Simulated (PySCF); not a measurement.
# C5H6FN: runs on many settings, part 2 of 2

PySCF 2.14.0. Atoms count from 0.

## 5. Nuclear shieldings: BHandHLYP/pcSseg-1

What the job is given:

```
{"job": {"kind": "nmr", "xc": "BHandHLYP", "basis": "pcSseg-1", "pop": false, "scf": {"damp": 0.2}}, "charge": 0, "multiplicity": 1}
C     -1.875051    -0.119695    -0.068205
N     -0.444597    -0.021737     0.003546
C      0.265056     1.133312     0.012284
C      1.604391     0.841012     0.044626
C      1.685051    -0.560199     0.051821
F      2.819245    -1.282984     0.088836
C      0.416140    -1.074720     0.023103
H     -2.192289    -1.101780     0.278448
H     -2.333137     0.643401     0.561613
H     -2.226971     0.017882    -1.094760
H     -0.225393     2.086525    -0.001924
H      2.422289     1.530978     0.064331
H      0.080879    -2.091507     0.018551
```

Level: GIAO BHandHLYP/pcSseg-1 NMR shielding, non-relativistic, gas phase.

The program printed:

```text
damping 0.20 in the first 6 cycles
final grid: 110872 points
cycle   1  E = -348.4263451621  dE =  1.599e+00  |g| = 4.799e-01  |ddm| = 3.265e+00
cycle   2  E = -348.4605035334  dE = -3.416e-02  |g| = 3.028e-01  |ddm| = 6.172e-01
cycle   3  E = -348.4680981043  dE = -7.595e-03  |g| = 2.172e-01  |ddm| = 3.799e-01
cycle   4  E = -348.4711386291  dE = -3.041e-03  |g| = 1.696e-01  |ddm| = 2.739e-01
cycle   5  E = -348.4727191659  dE = -1.581e-03  |g| = 1.373e-01  |ddm| = 2.283e-01
cycle   6  E = -348.4700091638  dE =  2.710e-03  |g| = 1.793e-01  |ddm| = 2.366e-01
cycle   7  E = -348.4649117949  dE =  5.097e-03  |g| = 2.363e-01  |ddm| = 3.135e-01
cycle   8  E = -348.4762934271  dE = -1.138e-02  |g| = 1.147e-02  |ddm| = 1.804e-01
cycle   9  E = -348.4763167079  dE = -2.328e-05  |g| = 7.103e-04  |ddm| = 7.796e-03
cycle  10  E = -348.4763168044  dE = -9.649e-08  |g| = 3.765e-04  |ddm| = 8.669e-04
cycle  11  E = -348.4763168361  dE = -3.167e-08  |g| = 5.415e-05  |ddm| = 2.823e-04
cycle  12  E = -348.4763168374  dE = -1.353e-09  |g| = 3.225e-05  |ddm| = 9.593e-05
cycle  13  E = -348.4763168377  dE = -2.888e-10  |g| = 9.512e-06  |ddm| = 3.583e-05
converged SCF energy = -348.4763168377

GIAO shielding tensors (ppm)
atom      isotropic    diamagn.    paramagn.     s11        s22        s33       span
  0 C      149.893     242.086     -92.193    127.883    133.729    188.067     60.184
  1 N      107.886     331.780    -223.894      1.186    124.958    197.514    196.328
  2 C       62.721     253.365    -190.644     -9.902     61.526    136.538    146.440
  3 C       80.919     259.133    -178.214     15.147     67.864    159.746    144.599
  4 C       23.752     254.304    -230.552    -32.935     28.454     75.736    108.671
  5 F      364.997     472.649    -107.652    300.646    355.811    438.534    137.888
  6 C       74.561     254.802    -180.241     15.514     75.551    132.618    117.105
  7 H       28.420      28.883      -0.464     23.415     27.521     34.324     10.910
  8 H       28.202      28.751      -0.550     23.353     26.848     34.404     11.050
  9 H       28.093      28.398      -0.304     23.965     25.251     35.063     11.098
 10 H       25.488      32.088      -6.600     22.020     26.475     27.969      5.949
 11 H       25.694      31.058      -5.364     23.065     26.222     27.797      4.732
 12 H       25.469      31.723      -6.254     22.243     26.601     27.564      5.320
```

Run time: 32 s. Hardware: 1 thread of Arm Neoverse N1, shared host; peak memory 0.67 GiB.

The references, computed at this level on geometries of the same kind, shield at (ppm): 1H TMS 31.90, 13C TMS 186.6, 19F CFCl3 198.6, 15N NH3 267.1. Their shielding less the atom's gives the shift. The references are single molecules in the gas phase, so shifts against H2O, NH3, PH3, H3PO4 or CFCl3 are not on the usual liquid scales and can be off by tens of ppm. Atoms listed in one row are averaged.

```
     atoms                                         environment  σ (ppm)  δ (ppm)
        C4                    aromatic carbon bearing fluorine     23.8    162.8
        C2                 aromatic CH next to a ring nitrogen     62.7    123.9
        C6                 aromatic CH next to a ring nitrogen     74.6    112.0
        C3                                         aromatic CH     80.9    105.7
        C0                           methyl carbon bonded to N    149.9     36.7
       H12  hydrogen on an aromatic CH next to a ring nitrogen    25.47     6.43
       H10  hydrogen on an aromatic CH next to a ring nitrogen    25.49     6.41
       H11                          hydrogen on an aromatic CH    25.69     6.20
H7, H8, H9             hydrogen on a methyl carbon bonded to N    28.24     3.66
        N1                          pyrrole-type ring nitrogen    107.9    159.2
        F5                                       aryl fluorine    365.0   -166.4
```

Ring of atoms N1, C2, C3, C4, C6: NICS(0) -16.2, NICS(1) -10.7, NICS(1)zz -27.8 ppm (means of both faces).

The fields below are evaluated on a grid from the run's orbitals.

Frontier orbitals at BHandHLYP/pcSseg-1, with the share of their density that lies nearest to each atom:

```
orbital  energy (eV)                          lies on
   HOMO        -7.09  C2, C6 about 29 % each; C4 19 %
   LUMO         1.78        C2 21 %; N1 15 %; C6 14 %
```

ELF in a plane through or near 10 of the atoms.

Ten even steps from ' ' (0.00) to '@' (1.00):
```
                                                        
                                                        
                                                        
                        --####==                        
            ..::..    ..%%@@@@@@--                      
        ..==**##++    ::@@@@@@@@--    ====..            
        --####%%##....--##@@@@%%    ++@@@@##::          
      ..++%%##--##==**%%::====::  ==@@@@@@%%==          
      ..==####**==**..@@--==%%**--++%%@@@@++..          
        ..::....++--::--::##**::%%==::--==..            
              ::******--::##**--%%++::==++::            
          --**##++##++%%====%%**::--**%%##--..          
        --@@@@@@@@----%%::------  ..==%%##==..          
        --@@@@@@@@**----**@@@@@@--    ::::..            
          %%@@@@%%::  ..##@@@@@@%%                      
              ::        **@@@@@@%%                      
                        ..**##**..                      
                                                        
                                                        
                                                        
```
The map spans 10.7 Å across and 9.4 Å up, centred on the molecule. Atoms in the plane (x, y in Å): C0 (1.9, 0.0), N1 (0.4, 0.0), C2 (-0.3, -1.1), C3 (-1.6, -0.8), C4 (-1.7, 0.6), F5 (-2.8, 1.4), C6 (-0.4, 1.1), H10 (0.1, -2.1), H11 (-2.5, -1.4), H12 (0.0, 2.1).

On the surface of density 0.002 e/bohr³ the electrostatic potential runs from -1.17 V near F5 to 1.21 V near H7.

## 6. NMR shieldings: B97-D/pcseg-1 in methanol

Same as in step 5 but for these lines:

```diff
@@ -1,2 +1,2 @@
-{"job": {"kind": "nmr", "xc": "BHandHLYP", "basis": "pcSseg-1", "pop": false, "scf": {"damp": 0.2}}, "charge": 0, "multiplicity": 1}
+{"job": {"kind": "nmr", "xc": "B97-D", "basis": "pcseg-1", "solvent": "methanol", "pop": true}, "charge": 0, "multiplicity": 1}
 C     -1.875051    -0.119695    -0.068205
```

Level: GIAO B97-D/pcseg-1 NMR shielding, non-relativistic, IEF-PCM methanol.

The program printed:

```text
coarse grid: 11304 points
cycle   1  E = -348.3066302713  dE =  1.061e+00  |g| = 5.206e-01  |ddm| = 3.827e+00
cycle   2  E = -348.2532287476  dE =  5.340e-02  |g| = 7.417e-01  |ddm| = 1.292e+00
cycle   3  E = -348.3636072818  dE = -1.104e-01  |g| = 1.227e-01  |ddm| = 7.904e-01
cycle   4  E = -348.3667008976  dE = -3.094e-03  |g| = 4.106e-02  |ddm| = 1.445e-01
cycle   5  E = -348.3670492436  dE = -3.483e-04  |g| = 1.688e-02  |ddm| = 5.155e-02
cycle   6  E = -348.3671154310  dE = -6.619e-05  |g| = 2.653e-03  |ddm| = 1.717e-02
cycle   7  E = -348.3671165577  dE = -1.127e-06  |g| = 1.398e-03  |ddm| = 3.544e-03
final grid: 110872 points
cycle   8  E = -348.4055677298  dE = -3.013e-05  |g| = 1.725e-02  |ddm| = 5.157e-02
cycle   9  E = -348.4054311918  dE =  1.365e-04  |g| = 3.271e-02  |ddm| = 4.740e-02
cycle  10  E = -348.4056205258  dE = -1.893e-04  |g| = 2.018e-03  |ddm| = 3.199e-02
cycle  11  E = -348.4056214569  dE = -9.311e-07  |g| = 4.859e-04  |ddm| = 2.143e-03
cycle  12  E = -348.4056215080  dE = -5.108e-08  |g| = 1.235e-04  |ddm| = 5.371e-04
cycle  13  E = -348.4056215118  dE = -3.741e-09  |g| = 3.343e-05  |ddm| = 1.444e-04
cycle  14  E = -348.4056215119  dE = -1.879e-10  |g| = 2.004e-05  |ddm| = 5.062e-05
converged SCF energy = -348.4056215119

GIAO shielding tensors (ppm)
atom      isotropic    diamagn.    paramagn.     s11        s22        s33       span
  0 C      152.756     243.386     -90.630    128.793    135.256    194.220     65.427
  1 N      111.412     330.891    -219.479     23.996    114.922    195.318    171.322
  2 C       78.139     253.619    -175.480     18.329     74.247    141.841    123.512
  3 C       97.162     258.182    -161.020     42.903     84.363    164.221    121.318
  4 C       37.931     255.215    -217.284      0.948     40.005     72.840     71.892
  5 F      355.055     473.595    -118.540    293.153    340.988    431.025    137.872
  6 C       88.336     255.506    -167.169     39.952     86.057    139.000     99.048
  7 H       28.232      28.594      -0.361     23.496     27.391     33.810     10.314
  8 H       28.038      28.451      -0.413     23.496     26.741     33.877     10.381
  9 H       27.971      28.162      -0.191     24.106     25.177     34.632     10.526
 10 H       25.502      32.155      -6.652     22.284     26.354     27.868      5.584
 11 H       25.977      31.568      -5.591     23.791     26.342     27.798      4.007
 12 H       25.545      31.922      -6.377     22.746     26.533     27.354      4.608
```

It took 18 s on 1 thread of Arm Neoverse N1, shared host; peak memory 0.67 GiB.

This run: σ C4 37.9, C2 78.1, C6 88.3, C3 97.2, H10 25.50, H12 25.54 ppm.

## 7. Comparing the runs: spin-spin couplings

Couplings (Hz), each a mean over the pairs like the one named, with basis size and wall time:

```
           run  C6–H12  C2–H10  C3–H11   C4–F5  C0–H7  C4–C6  C2–C3  functions  time
WP04/6-31++G**   207.2   205.6   191.3  -177.9  163.4  106.8   90.7        162  44 s
    PBE0/6-31G   181.4   178.5   169.7  -227.4  150.3  103.3   87.2         75  16 s
```

## 8. Run by run: NMR shifts

Isotropic shieldings (ppm) of some atoms, chosen among heavy atoms and hydrogens apart, means over like atoms, with basis size and wall time:

```
                      run    C4    C2    C6    C3    H11     H7     F5  functions  time
       BHandHLYP/pcSseg-1  23.8  62.7  74.6  80.9  25.69  28.24  365.0        149  32 s
B97-D/pcseg-1 in methanol  37.9  78.1  88.3  97.2  25.98  28.08  355.1        128  18 s
```

## 9. What came out

The summary covers parts 1 to 2.

| quantity | value |
| --- | --- |
| largest coupling of the table (WP04/6-31++G**) | 1J(C,H) C6–H12, 207.2 Hz |
| 13C shifts against TMS (BHandHLYP/pcSseg-1) | 162.8, 123.9, 112.0, 105.7, 36.7 ppm |
| 1H shifts against TMS (BHandHLYP/pcSseg-1, means over atoms taken as alike) | 6.43, 6.41, 6.20, 3.66 ppm |
| 15N shifts against NH3 (BHandHLYP/pcSseg-1) | 159.2 ppm |
| 19F shifts against CFCl3 (BHandHLYP/pcSseg-1) | -166.4 ppm |
| surface potential, least and greatest | -1.17 V and 1.21 V |
| range of J(C6,H12), mean over like pairs | 181.4 to 207.2 Hz |
| range of the shielding of C3 | 80.9 to 97.2 ppm |
| property runs in this session | 5, of which 1 failed and 0 gave unsound results |

**Reading.** Single values in the summary come from the first run of each kind that ended normally (WP04/6-31++G**; BHandHLYP/pcSseg-1), which need not be the best level. In the run at WP04/6-31++G**, the largest coupling of the table is C6–H12, 207.2 Hz, of which the Fermi-contact term gives 205.9 Hz. At BHandHLYP/pcSseg-1: The largest span, 196 ppm, is at N1, where the paramagnetic term is -224 ppm. NICS(1)zz of -28 ppm above the planar ring from N1 marks a diatropic (aromatic) ring current. The coupling C6–H12, as a mean over pairs of its kind, runs from 181.4 Hz (PBE0/6-31G) to 207.2 Hz (WP04/6-31++G**). Across the 2 runs the shielding of C3 moves most, between 80.9 (BHandHLYP/pcSseg-1) and 97.2 ppm (B97-D/pcseg-1 in methanol). Couplings from bases without tight functions are rough.
